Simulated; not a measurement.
# Cu16CO slab: levels of theory

The task, for Cu16CO slab: compare levels of theory; the runs are relaxing the atoms, phonons and single point.

Program: an electronic-structure code. Level of theory: DFT PBE, scalar-relativistic, plane waves, PAW, and further levels as typed in the inputs. These are calculated values, not measurements.

## Step 1: The starting structure

Symmetry: Cm, No. 8, monoclinic system. The conventional cell has a = 8.855 Å, b = 5.112 Å, c = 24.261 Å, α = 90.00°, β = 90.00°, γ = 90.00°. Around Cu (site symmetry 1) lie 9 Cu at 2.56 Å. Cu (site symmetry m) has 9 Cu at 2.56 Å as nearest neighbours. Cu (site symmetry m) has 12 Cu at 2.56 Å as nearest neighbours. Around Cu (site symmetry 1) lie 12 Cu at 2.56 Å. Only part of the 14 independent sites is listed.

Coordinates:

```
CELL_PARAMETERS angstrom
5.11238 0.00000 0.00000
2.55619 4.42745 0.00000
0.00000 0.00000 24.26136
ATOMIC_POSITIONS crystal
Cu 0.00000 0.00000 0.37096
Cu 0.50000 0.00000 0.37096
Cu 0.00000 0.50000 0.37096
Cu 0.50000 0.50000 0.37096
Cu 0.16667 0.16667 0.45699
Cu 0.66667 0.16667 0.45699
Cu 0.16667 0.66667 0.45699
Cu 0.66667 0.66667 0.45699
Cu 0.83333 0.33333 0.54301
Cu 0.33333 0.33333 0.54301
Cu 0.83333 0.83333 0.54301
Cu 0.33333 0.83333 0.54301
Cu 0.00000 0.00000 0.62904
Cu 0.50000 0.00000 0.62904
Cu 0.00000 0.50000 0.62904
Cu 0.50000 0.50000 0.62904
C 0.25000 0.00000 0.68881
O 0.25000 0.00000 0.73703
```

## Step 2: Relaxing the atoms: Cu16CO slab, no spin

File input.yaml:

```yaml
crystal:
  lattice:
    - [5.112382028, 0.0, 0.0]
    - [2.556191014, 4.4274527101, 0.0]
    - [0.0, 0.0, 24.2613636694]
  atoms:
    - { symbol: Cu, position: [0.0, 0.0, 0.3709601868] }
    - { symbol: Cu, position: [0.5, 0.0, 0.3709601868] }
    - { symbol: Cu, position: [0.0, 0.5, 0.3709601868] }
    - { symbol: Cu, position: [0.5, 0.5, 0.3709601868] }
    - { symbol: Cu, position: [0.1666666667, 0.1666666667, 0.4569867289] }
    - { symbol: Cu, position: [0.6666666667, 0.1666666667, 0.4569867289] }
    - { symbol: Cu, position: [0.1666666667, 0.6666666667, 0.4569867289] }
    - { symbol: Cu, position: [0.6666666667, 0.6666666667, 0.4569867289] }
    - { symbol: Cu, position: [-0.1666666667, 0.3333333333, 0.5430132711] }
    - { symbol: Cu, position: [0.3333333333, 0.3333333333, 0.5430132711] }
    - { symbol: Cu, position: [-0.1666666667, 0.8333333333, 0.5430132711] }
    - { symbol: Cu, position: [0.3333333333, 0.8333333333, 0.5430132711] }
    - { symbol: Cu, position: [0.0, 0.0, 0.6290398132] }
    - { symbol: Cu, position: [0.5, 0.0, 0.6290398132] }
    - { symbol: Cu, position: [0.0, 0.5, 0.6290398132] }
    - { symbol: Cu, position: [0.5, 0.5, 0.6290398132] }
    - { symbol: C, position: [0.25, 0.0, 0.688805621] }
    - { symbol: O, position: [0.25, 0.0, 0.7370304453] }
scf:
  occupations: { method: gaussian, width: 0.1 }
output:
  forces: true
  write_density: true
  write_potential: true
  elf: true
  volumetric_format: npy
hamiltonian:
  xc: pbe
kpoints:
  mp_grid: { grid: [6, 6, 1] }
efield:
  axis: 3
  dipole_correction: true
relax:
  f_tol: 0.01
  max_steps: 80
  constraints: [{ sites: [0, 1, 2, 3, 4, 5, 6, 7] }]
```

Command:

```bash
dft run input.yaml --threads 8 --pin off --max-ram 12288MiB --backend cpu --events-out ev --progress --plain --runs-dir out
```

The program printed:

```text
Warning: RAYON_NUM_THREADS=8 ignored (pool sized by the plan → 8); use --threads N
Engine: dft, aarch64-unknown-linux-gnu
Pseudopotentials: kind: paw
Pseudopotential: Cu, paw, valence charge 19, recommended cutoff 420 eV (normal), Cu.paw
Pseudopotential: C, paw, valence charge 4, recommended cutoff 420 eV (normal), C.paw
Pseudopotential: O, paw, valence charge 6, recommended cutoff 420 eV (normal), O.paw
Functional definition: PBE
  parameter kappa = 0.804
  parameter beta = 0.06672455060314922
  exchange = pbe_x(kappa = kappa, mu = beta*pi^2/3)
  correlation = pbe_c(beta = beta)
Crystal: 18 atoms, lattice volume = 549.152 Å³
Basis set: ecut = 420 eV, 10803 PW (Γ), exchange–correlation on 72×72×360 points (8 copies of the dense FFT grid, shifted against one another)
Bands: 189, of which v1, the nominal top of the filled ones, is band 157 counted from 1 (156 counted from 0)
Symmetry: 2 space group operations
Space group: Cm (ITA 8), of the structure as read, at distance tolerance 8.2e-5 Å
k-points: 13 of 36 (time reversal used)
Non-local potential: Cu, projectors of the file, l = 0: 3, l = 1: 2, l = 2: 3, l = 3: 1
Non-local potential: C, projectors of the file, l = 0: 2, l = 1: 2, l = 2: 1
Non-local potential: O, projectors of the file, l = 0: 2, l = 1: 2, l = 2: 1
PAW form: soft (Blöchl's): semilocal exchange-correlation on the pseudo side does not see the compensation charge
PAW one-centre angular grid: Cu, 590 points (default); XC on 64 Gauss nodes
PAW one-centre angular grid: C, 110 points (default); XC on 64 Gauss nodes
PAW one-centre angular grid: O, 110 points (default); XC on 64 Gauss nodes
Initial density: superposition of atomic densities (neutral atoms: chi_scale 0, normalization atom), corrected by the library's trained network
Initial wavefunctions: pseudopotential atomic-orbital guess
Functional: x = pbe(κ = 0.804, μ = 0.2195149727645171), c = pbe(β = 0.06672455060314922)
SCF iter   1: F=—  HF=-106816.319887 eV  |F-HF|=—  |Δ(HF+E_count)|=         —  Δρ=3.82e-3  dr2=2.93e-1  ethr=1.77e-3  p=-0.129 e·Å  D=-4.26e-2 V/Å  ΔV_dip=1.03 eV  dr2_dipole=1.55e-1  V_vac-E_F(+/−)=5.67/4.64 eV  ⟨swp⟩=6.8  Hψ=9831  notcnv=0  defer=207
efield: sawtooth ramp at fractional position 0.0040 (placed from the atoms, in the widest stretch of the axis that holds none; the zero of the levels goes with the place), width 0.1000; the density the first Hamiltonian is built on has a dipole p = -0.129 e·Å; the dipole correction subtracts the counter field D = -4.26e-2 V/Å, which shifts the + side's vacuum level by +1.03 eV against the − side's; the planar-averaged density in the ramp window peaks in size at 8.8e-5 e/Å³
preconditioner: auto → LDOS  [insulator: Δε(μ)=0.169 eV  Ē_g=8.700 eV  σ=0.100 eV  W_gap=0.76  n_scr=126 (ndim 8)  ℏωp=21.6 eV  f_vac=0.588  D(μ)=2.76/eV (n_scr^D=6)  ε∞_Penn≈7.2  β→1.0]
SCF iter   2: F=—  HF=-106816.352603 eV  |F-HF|=—  |Δ(HF+E_count)|=   3.27e-2  Δρ=5.47e-3  dr2=3.23e-1  ethr=9.32e-5  p=-0.039 e·Å  D=-1.28e-2 V/Å  ΔV_dip=0.31 eV  dr2_dipole=1.05e-1  V_vac-E_F(+/−)=5.24/4.93 eV  ⟨swp⟩=2.0  Hψ=4132  notcnv=0  defer=303
SCF iter   3: F=—  HF=-106816.344561 eV  |F-HF|=—  |Δ(HF+E_count)|=   8.04e-3  Δρ=5.59e-3  dr2=1.06e-1  ethr=9.32e-5  p=-0.076 e·Å  D=-2.49e-2 V/Å  ΔV_dip=0.60 eV  dr2_dipole=3.58e-4  V_vac-E_F(+/−)=5.37/4.76 eV  ⟨swp⟩=2.0  Hψ=3648  notcnv=0  defer=303
SCF iter   4: F=—  HF=-106816.324079 eV  |F-HF|=—  |Δ(HF+E_count)|=   2.05e-2  Δρ=9.79e-4  dr2=9.04e-3  ethr=3.38e-5  p=-0.070 e·Å  D=-2.31e-2 V/Å  ΔV_dip=0.56 eV  dr2_dipole=3.06e-3  V_vac-E_F(+/−)=5.35/4.79 eV  ⟨swp⟩=2.0  Hψ=4112  notcnv=0  defer=255
SCF iter   5: F=—  HF=-106816.323588 eV  |F-HF|=—  |Δ(HF+E_count)|=   4.91e-4  Δρ=4.59e-4  dr2=8.87e-4  ethr=2.88e-6  p=-0.067 e·Å  D=-2.21e-2 V/Å  ΔV_dip=0.54 eV  dr2_dipole=4.45e-5  V_vac-E_F(+/−)=5.34/4.80 eV  ⟨swp⟩=2.0  Hψ=3250  notcnv=0  defer=255
SCF iter   6: F=—  HF=-106816.324032 eV  |F-HF|=—  |Δ(HF+E_count)|=   4.43e-4  Δρ=2.26e-4  dr2=2.48e-4  ethr=2.82e-7  p=-0.066 e·Å  D=-2.17e-2 V/Å  ΔV_dip=0.53 eV  dr2_dipole=2.20e-5  V_vac-E_F(+/−)=5.33/4.81 eV  ⟨swp⟩=2.0  Hψ=3307  notcnv=0  defer=255
SCF iter   7: F=—  HF=-106816.324057 eV  |F-HF|=—  |Δ(HF+E_count)|=   2.53e-5  Δρ=9.87e-5  dr2=4.68e-5  ethr=7.90e-8  p=-0.066 e·Å  D=-2.17e-2 V/Å  ΔV_dip=0.53 eV  dr2_dipole=3.23e-6  V_vac-E_F(+/−)=5.33/4.81 eV  ⟨swp⟩=2.2  Hψ=3311  notcnv=0  defer=255
SCF iter   8: F=—  HF=-106816.324071 eV  |F-HF|=—  |Δ(HF+E_count)|=   1.41e-5  Δρ=3.79e-5  dr2=8.03e-6  ethr=1.49e-8  p=-0.066 e·Å  D=-2.17e-2 V/Å  ΔV_dip=0.53 eV  dr2_dipole=7.77e-7  V_vac-E_F(+/−)=5.33/4.81 eV  ⟨swp⟩=2.0  Hψ=3326  notcnv=0  defer=255
SCF iter   9: F=-106816.324079 eV  HF=-106816.324078 eV  |F-HF|=1.67e-6  |Δ(HF+E_count)|=   6.65e-6  Δρ=1.27e-5  dr2=7.23e-7  ethr=7.96e-10  p=-0.066 e·Å  D=-2.17e-2 V/Å  ΔV_dip=0.53 eV  dr2_dipole=4.42e-10  V_vac-E_F(+/−)=5.33/4.81 eV  ⟨swp⟩=11.3  Hψ=23298  notcnv=0
SCF 1 converged in 9 iterations: F = -106816.324079 eV  dr2 = 7.23e-7
relax step   1: F+E_penalty+E_count = -106816.32407949 eV  Δ(F+E_penalty+E_count) = +0.000e0 eV  max|allowed force component| = 6.222e-1 eV/Å  Δτ_max = 0.0000 Å  (9 SCF iters, dr2 threshold 2.50e-6 eV, accepted)
[... from here on, the SCF cycles and remarks between the steps are left out ...]
relax step   2: F+E_penalty+E_count = -106816.34889247 eV  Δ(F+E_penalty+E_count) = -2.481e-2 eV  max|allowed force component| = 5.653e-1 eV/Å  Δτ_max = 0.0319 Å  (7 SCF iters, dr2 threshold 2.42e-5 eV, accepted)
relax step   3: F+E_penalty+E_count = -106816.37311421 eV  Δ(F+E_penalty+E_count) = -2.422e-2 eV  max|allowed force component| = 2.203e-1 eV/Å  Δτ_max = 0.0893 Å  (7 SCF iters, dr2 threshold 2.00e-5 eV, accepted)
relax step   4: F+E_penalty+E_count = -106816.37276784 eV  Δ(F+E_penalty+E_count) = +3.464e-4 eV  max|allowed force component| = 1.045e0 eV/Å  Δτ_max = 0.1015 Å  (7 SCF iters, dr2 threshold 7.36e-6 eV, rejected (line search))
relax step   5: F+E_penalty+E_count = -106816.37621657 eV  Δ(F+E_penalty+E_count) = -3.102e-3 eV  max|allowed force component| = 4.961e-2 eV/Å  Δτ_max = 0.0499 Å  (9 SCF iters, accepted)
relax step   6: F+E_penalty+E_count = -106816.37907642 eV  Δ(F+E_penalty+E_count) = -2.860e-3 eV  max|allowed force component| = 1.128e-1 eV/Å  Δτ_max = 0.0774 Å  (8 SCF iters, dr2 threshold 1.54e-7 eV, accepted)
relax step   7: F+E_penalty+E_count = -106816.38332692 eV  Δ(F+E_penalty+E_count) = -4.251e-3 eV  max|allowed force component| = 4.436e-1 eV/Å  Δτ_max = 0.1104 Å  (8 SCF iters, dr2 threshold 7.95e-7 eV, accepted)
relax step   8: F+E_penalty+E_count = -106816.38886387 eV  Δ(F+E_penalty+E_count) = -5.537e-3 eV  max|allowed force component| = 4.712e-1 eV/Å  Δτ_max = 0.0924 Å  (6 SCF iters, dr2 threshold 1.00e-4 eV, accepted)
relax step   9: F+E_penalty+E_count = -106816.39663356 eV  Δ(F+E_penalty+E_count) = -7.770e-3 eV  max|allowed force component| = 4.528e-1 eV/Å  Δτ_max = 0.0972 Å  (6 SCF iters, dr2 threshold 1.00e-4 eV, accepted)
relax step  10: F+E_penalty+E_count = -106816.40628978 eV  Δ(F+E_penalty+E_count) = -9.656e-3 eV  max|allowed force component| = 3.870e-1 eV/Å  Δτ_max = 0.0945 Å  (6 SCF iters, dr2 threshold 1.00e-4 eV, accepted)
relax step  11: F+E_penalty+E_count = -106816.41593754 eV  Δ(F+E_penalty+E_count) = -9.648e-3 eV  max|allowed force component| = 2.944e-1 eV/Å  Δτ_max = 0.0794 Å  (6 SCF iters, dr2 threshold 1.00e-4 eV, accepted)
relax step  12: F+E_penalty+E_count = -106816.42371052 eV  Δ(F+E_penalty+E_count) = -7.773e-3 eV  max|allowed force component| = 1.998e-1 eV/Å  Δτ_max = 0.0578 Å  (6 SCF iters, dr2 threshold 5.02e-5 eV, accepted)
relax step  13: F+E_penalty+E_count = -106816.43132968 eV  Δ(F+E_penalty+E_count) = -7.619e-3 eV  max|allowed force component| = 3.093e-1 eV/Å  Δτ_max = 0.1944 Å  (7 SCF iters, dr2 threshold 1.84e-5 eV, accepted)
relax step  14: F+E_penalty+E_count = -106816.44149812 eV  Δ(F+E_penalty+E_count) = -1.017e-2 eV  max|allowed force component| = 1.153e-2 eV/Å  Δτ_max = 0.0761 Å  (6 SCF iters, dr2 threshold 4.41e-5 eV, accepted)
relax step  15: F+E_penalty+E_count = -106816.44151077 eV  Δ(F+E_penalty+E_count) = -1.265e-5 eV  max|allowed force component| = 1.258e-2 eV/Å  Δτ_max = 0.0000 Å  (5 SCF iters, accepted)
relax step  16: F+E_penalty+E_count = -106816.44154223 eV  Δ(F+E_penalty+E_count) = -3.146e-5 eV  max|allowed force component| = 4.965e-4 eV/Å  Δτ_max = 0.0056 Å  (6 SCF iters, accepted)
NSCF: frozen V_eff on 13 k-points
the band table was solved once a step of the walk had ended and its energy, with any forces and stress, was formed, with the checks that follow a solve (12911 applications of the Hamiltonian). They found nothing against the state; the energy, forces and stress were not computed again (output.eigenvalues in the input reference)
WARN: The output density's exchange-correlation potential varies sharply where the density is thin. Do not read a vacuum level from v_tot or v_xc, or from such a field of the output density. On a cell that repeats whose density bears no net charge and no dipole along the vacuum's axis use v_es (v_loc + v_h of the components); under efield.dipole_correction with no amplitude use v_es + v_field, which holds any external_charges[].barrier, or the levels of the report's work_function block, which leave it out; under a non-zero efield.amplitude the vacuum is tilted and has no level; on a cell that repeats and bears such a dipole with no correction it is tilted too, and efield.dipole_correction with no amplitude gives each side of its ramp a level where efield: is served; in a cell that repeats whose density bears a net charge (total_charge, or a fill off its count) it is curved and has none; of a slab under crystal.periodic whose density bears no net charge use v_es, which has a level on each side, short of where the two are joined; of another it falls or rises all the way out and has none; of a slab beside external_charges read slab_vacuum_level instead, which it has where they leave it neutral. The grid or the basis barely resolves most such structure, and the values can differ between equally converged runs; as a rule a tighter scf.convergence.dr2_threshold does not remove it. Where the density itself ripples (under the LDA too) a higher basis.ecutwfc lessens it. The files hold the spikes' plane waves up to the density's cutoff. Files: v_tot_of_output_density and the like, and their columns of v_z.tsv (output.write_potential); v_xc_of_output_density and the like, and their columns of v_comp_z.tsv (output.write_potential_components). Measured: with its Gaussian average of σ = 0.25 Å subtracted twice, the exchange-correlation potential is over 0.1 eV at 666 of the grid points where the equally averaged density (valence and model cores) is under 1e-3 e/Å³, and 0.418 eV at the most among them, at an averaged density of 7.9e-4 e/Å³. The input density's (outcome.potential() and, of a run that writes arrays, v_tot and v_xc) is over 0.1 eV, so measured, at 667 points of its own thin density, 0.420 eV at the most. See output.write_potential in the manual, Limitations
SCF converged after 6 iterations
Free energy (F): -106816.441542 eV
Harris-Foulkes:  -106816.441542 eV  (|F-HF|=3.02e-8)
Internal energy: -106816.422834 eV  (E = F + TS)
E sigma→0 (E₀):  -106816.432188 eV
Entropy (-TS):   -0.018708 eV (-1.039 meV/atom)
Fermi energy:    2.881491 eV
Dipole field:    D = -0.023804 V/Å  (p = -0.072241 e·Å, saw-weighted, corrected)
Work function:   Φ+ = 5.3726 eV   Φ− = 4.7951 eV
Levels:          The Fermi level and band energies are counted from a zero that moves with the ramp; work functions are not
--- Per-component energies (eV) ---
  E_band       = -10033.682315
  E_kinetic    = 5052.012075
  E_local      = -729830.408121  (includes V_loc(G=0)·N_el)
  E_nonlocal   = 6325.074542
  E_hartree    = 358854.192756
  E_xc         = -1544.540849
  E_vxc        = -1988.680644  (∫ρ·V_xc dr)
  E_paw        = -26873.780271  (= ΣΔE_a)
  E_vpaw       = -7291.536958  (= ΣTr[D̂ρ^β])
  E_aug_tail   = 0.006769  (compensation charges beyond the density's cutoff)
  E_efield     = 0.000860  (sawtooth field / dipole correction)
  E_vefield    = -8.531532  (∫n·V_field dr)
  E_ewald      = 281201.019406
  E_smearing   = -0.018708  (= −TS)
  E_closure    = 0.000000  (closes the sum)
  Σ components = -106816.441542   (vs F -106816.441542, Δ=0.00e0)
--- Forces (eV/Å), atoms counted from 1 ---
  atom   1  Cu     0.02689359     0.01553219     0.01588665
  atom   2  Cu    -0.02689359     0.01553219     0.01588665
  atom   3  Cu     0.00000000    -0.03106119     0.01590892
  atom   4  Cu     0.00000000     0.00000351    -0.00350597
  atom   5  Cu     0.00000000    -0.00013383    -0.07620760
  atom   6  Cu     0.00000000    -0.07978089     0.01003568
  atom   7  Cu    -0.06901997     0.03987007     0.01019625
  atom   8  Cu     0.06901997     0.03987007     0.01019625
  atom   9  Cu     0.00005221     0.00005977     0.00003054
  atom  10  Cu    -0.00005221     0.00005977     0.00003054
  atom  11  Cu     0.00000000    -0.00003679    -0.00018343
  atom  12  Cu     0.00000000     0.00011598    -0.00002033
  atom  13  Cu     0.00007974     0.00012628     0.00031659
  atom  14  Cu    -0.00007974     0.00012628     0.00031659
  atom  15  Cu     0.00000000     0.00008209     0.00049646
  atom  16  Cu     0.00000000     0.00014363     0.00033962
  atom  17  C      0.00000000    -0.00024773     0.00011687
  atom  18  O      0.00000000    -0.00048663    -0.00004428
  max |Σ_I F_I| component: 2.25e-4 eV/Å
--- Band table (eV; the first three rows and the last of 13) ---
  k-point 0: bands = ["-109.9668", "-109.9601", "-109.9596", "-109.7173", "-109.7100", "-109.7100", "-109.6866", "-109.6551", "-109.6492", "-109.6437", "-109.6437", "-109.4647", "-109.4573", "-109.4573", "-109.4439", "-109.4367", "-67.4730", "-67.4328", "-67.4322", "-67.3350", "-67.3345", "-67.3061", "-67.2553", "-67.2215", "-67.2210", "-67.1274", "-67.1218", "-67.1218", "-67.1069", "-67.0936", "-67.0936", "-67.0720", "-67.0716", "-67.0679", "-67.0635", "-67.0635", "-67.0538", "-67.0538", "-67.0385", "-67.0384", "-67.0366", "-67.0218", "-67.0133", "-67.0133", "-67.0014", "-67.0014", "-66.9835", "-66.9730", "-66.9730", "-66.9117", "-66.9034", "-66.9034", "-66.8501", "-66.8453", "-66.8453", "-66.8446", "-66.8446", "-66.8208", "-66.8208", "-66.7750", "-66.7740", "-66.7673", "-66.7673", "-66.7519", "-20.6393", "-7.6472", "-6.0148", "-4.9836", "-4.1756", "-3.9542", "-3.9541", "-2.8155", "-2.2194", "-1.9877", "-1.9876", "-1.9347", "-1.8675", "-1.8600", "-1.8599", "-1.5794", "-1.5792", "-1.4790", "-1.4363", "-1.4341", "-1.4340", "-1.3782", "-1.3782", "-1.2861", "-1.0327", "-1.0327", "-0.9192", "-0.5360", "-0.5359", "-0.4175", "-0.3594", "-0.2567", "-0.2567", "-0.2171", "-0.1926", "-0.1924", "-0.1617", "-0.1036", "-0.1034", "-0.0501", "-0.0500", "-0.0371", "-0.0304", "-0.0304", "0.0304", "0.0305", "0.0586", "0.1745", "0.1745", "0.1841", "0.2964", "0.3011", "0.3013", "0.3843", "0.3844", "0.5618", "0.6301", "0.6302", "0.7270", "0.7270", "0.7904", "0.8062", "0.8062", "0.9148", "0.9148", "1.0095", "1.0095", "1.0211", "1.0554", "1.1637", "1.1638", "1.1957", "1.2055", "1.2055", "1.2188", "1.2334", "1.2334", "1.2863", "1.2864", "1.2945", "1.3125", "1.3125", "1.3887", "1.3887", "1.3992", "1.5033", "1.5115", "1.5115", "1.9860", "2.4386", "2.4387", "2.5706", "3.1414", "3.3846", "3.3848", "3.8330", "3.9208", "3.9208", "4.2986", "4.2986", "4.3227", "5.0041", "5.0050", "6.0146", "7.1372", "7.1386", "7.1386", "7.4437", "7.5469", "8.1994", "8.1996", "8.4565", "8.5624", "8.7422", "9.5488", "9.5491", "9.6818", "10.1336", "10.4088", "10.7157", "11.0864", "11.0865", "11.7269", "11.7273", "11.9895"]
[... 3 lines left out ...]
--- Relaxed structure (16 steps of the walk, 15 accepted, 0 SCFs on fresh bases) ---
  F+E_penalty+E_count = -106816.44154223 eV   max|allowed force component| = 4.965e-4 eV/Å
  atoms:
    - { symbol: Cu, position: [0.0, 0.0, 0.3709601868] }
    - { symbol: Cu, position: [0.5, 0.0, 0.3709601868] }
    - { symbol: Cu, position: [0.0, 0.5, 0.3709601868] }
    - { symbol: Cu, position: [0.5, 0.5, 0.3709601868] }
    - { symbol: Cu, position: [0.16666666664999993, 0.16666666670000002, 0.4569867289] }
    - { symbol: Cu, position: [0.66666666665, 0.16666666670000002, 0.4569867289] }
    - { symbol: Cu, position: [0.16666666665000002, 0.6666666667, 0.4569867289] }
    - { symbol: Cu, position: [0.6666666666499999, 0.6666666667, 0.4569867289] }
    - { symbol: Cu, position: [-0.1648918607094657, 0.33243556959618015, 0.5418195059929019] }
    - { symbol: Cu, position: [0.33245629111328545, 0.33243556959618015, 0.5418195059929019] }
    - { symbol: Cu, position: [-0.16666683523084452, 0.8333336704616889, 0.5455333649072055] }
    - { symbol: Cu, position: [0.3324563966525333, 0.8350872066949332, 0.541822147473054] }
    - { symbol: Cu, position: [0.00011182316670609605, 8.816629204145693e-5, 0.6306497179634163] }
    - { symbol: Cu, position: [0.4998000105412525, 8.816629204145693e-5, 0.6306497179634163] }
    - { symbol: Cu, position: [9.680429297451165e-5, 0.499806391414051, 0.6306379893017048] }
    - { symbol: Cu, position: [0.5000111438806976, 0.49997771223860477, 0.6251066576587171] }
    - { symbol: C, position: [0.16661771004863252, 0.166764579902735, 0.689216188670748] }
    - { symbol: O, position: [0.1665700552669127, 0.1668598894661746, 0.7375588364908288] }
```

Run time: 7.4 min. Hardware: 8 threads of Arm Neoverse V1, shared host; peak memory 4.7 GiB.

Relaxation path:

```csv
step,energy from step 1 (eV/cell),largest force component (eV/Å)
1,0.0000,0.6222
2,-0.0248,0.5653
3,-0.0490,0.2203
4,-0.0487,1.0446
5,-0.0521,0.0496
6,-0.0550,0.1128
7,-0.0592,0.4436
8,-0.0648,0.4712
9,-0.0726,0.4528
10,-0.0822,0.3870
11,-0.0919,0.2944
12,-0.0996,0.1998
13,-0.1073,0.3093
14,-0.1174,0.0115
15,-0.1174,0.0126
16,-0.1175,0.0005
```

Step 1 is the start. Step 4 was tried and not accepted.

The cell repeats along c, and a dipole correction in the vacuum removes the field between the copies.

Atoms 1, 2, 3, 4, 5, 6, 7, 8 (counted from 1; the input counts from 0) are held at their places.

Density in a lattice plane of the grid's cell (edges 5.11 and 24.26 Å, at 0.167 of the third edge), which holds Cu and C and O.

Ten even steps from ' ' (0.00 e/Å³) to '@' (45.06 e/Å³):
```
            
            
            
            
  ..        
            
            
            
            
            
  @@    @@  
            
            
            
            
            
            
            
            
            
```
Columns run along the first of these edges and rows up along the second, over one cell in 6 and 20 even steps from the bottom left corner. Atoms in the plane (fractional): Cu at (0.17, 0.46), Cu at (0.67, 0.46), C at (0.17, 0.69), O at (0.17, 0.74).

ELF in the same plane.

Ten even steps from '0' (0.00) to '9' (0.82):
```
000000
000000
000000
131000
999000
645000
262232
222232
232232
222222
292292
232232
232232
111111
000000
000000
000000
000000
000000
000000
```
Columns run along the first of these edges and rows up along the second, over one cell in 6 and 20 even steps from the bottom left corner. Atoms in the plane (fractional): Cu at (0.17, 0.46), Cu at (0.67, 0.46), C at (0.17, 0.69), O at (0.17, 0.74).

Both are smooth fields of the valence electrons: close to the nuclei they are not physical.

Outside the cores ELF peaks at 0.90 beside O, off the lines to its neighbours, 0.6 Å from O; 0.85 beside C, off the lines to its neighbours, 0.6 Å from C; 0.85 on the C–O line, 0.6 Å from C.

(Continued in part 2 of 2.)
